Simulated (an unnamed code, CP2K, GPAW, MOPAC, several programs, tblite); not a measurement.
## CdHgO2 (ordering on zincblende) from semi-empirical methods to plane-wave DFT

An ordered 4-atom cell of CdHgO2 on the zincblende lattice (P-4m2), relaxed with r2SCAN in the unnamed code, was computed with several methods. The symmetry is P-4m2 (No. 115, tetragonal); conventional cell a = 3.641 Å, c = 5.133 Å, 17.01 Å³ an atom. Around Cd lie 4 O at 2.19 Å; around O lie 2 Cd at 2.19 Å and 2 Hg at 2.26 Å; around Hg lie 4 O at 2.26 Å. (Calculated; spin-unpolarised; the phase may be known or hypothetical.)

```xyz
4
Lattice="3.6413 0.0000 0.0000 0.0000 3.6413 0.0000 0.0000 0.0000 5.1329" Properties=species:S:1:pos:R:3 pbc="T T T"
Cd    0.0000    0.0000    0.0000
O     0.0000    1.8206    1.2215
Hg    1.8206    1.8206    2.5664
O     1.8206    0.0000    3.9114
```

Gaps and times are for a single point on this cell; volume and bulk modulus come from each method's own relaxation or energy curve at fixed shape, which is too stiff where a cell has free coordinates or axes. Times are rough, from shared hosts (Arm Neoverse V1), and each method has its own mesh and cell size. A double dagger marks a value from a curve with shape and coordinates held. A star marks a curve whose lowest point is an end point. PM6 (MOPAC), PM7 (MOPAC), GFN1-xTB (tblite), GFN2-xTB (tblite) treat a cluster of cells at its zone centre, which samples few k points: where these miss a band edge, the gap comes out too large for that reason alone. Gaps from k meshes are read at a limited set of points (mesh, symmetry points, PBE's band edges), so each method's own least gap may be somewhat smaller. xTB and the PM methods were fitted mostly to molecules, and can miss a solid's gap by electronvolts. Minimal bases can be far off for gaps. d marks a direct gap, i an indirect one (no mark: not told apart), a dash a value that wasn't computed or didn't pass its checks.

| method | kind | gap (eV) | own volume (Å³/atom) | bulk modulus (GPa) | atoms computed | processor time |
| --- | --- | --- | --- | --- | --- | --- |
| light PBE (260 eV and a coarse mesh) | light plane-wave | overlap 0.01 | – | – | 4 | 2.1 s |
| GFN1-xTB (tblite) | tight binding | 0 | 16.44‡ | 47‡ | 72 | – |
| PM6 (MOPAC) | semi-empirical | 1.87 | – | – | 72 | – |
| PM7 (MOPAC) | semi-empirical | 6.22 | 15.95‡ | 228‡ | 72 | – |
| GFN2-xTB (tblite) | tight binding | 0 | – | – | 72 | – |
| PBE/SZV (CP2K) | small basis | overlap 0.01 | 18.61*‡ | 82*‡ | 4 | – |
| PBE | semilocal | overlap 0.01 | 17.71 | 86‡ | 4 | 15 s |
| PBE/DZVP (CP2K) | small basis | overlap 0.01 | 18.00‡ | 83‡ | 4 | – |
| PBE/single zeta (GPAW) | small basis | overlap 0.01 | – | – | 4 | – |
| r2SCAN | semilocal | overlap 0.01 | 17.01 | 102‡ | 4 | 35 s |

Volumes against r2SCAN's: PBE +4.1 %.

With PBE and r2SCAN the bands overlap or touch, or nearly. Semilocal functionals can close a real gap, so this doesn't show a metal; small gaps of other methods may in turn close between the points read or with spin-orbit coupling, and the solid may be a semimetal.

Spin-orbit coupling is left out; in compounds of Pb, Bi, Tl or Hg it can lower a gap by up to about 1 eV, split its edges or invert the bands.
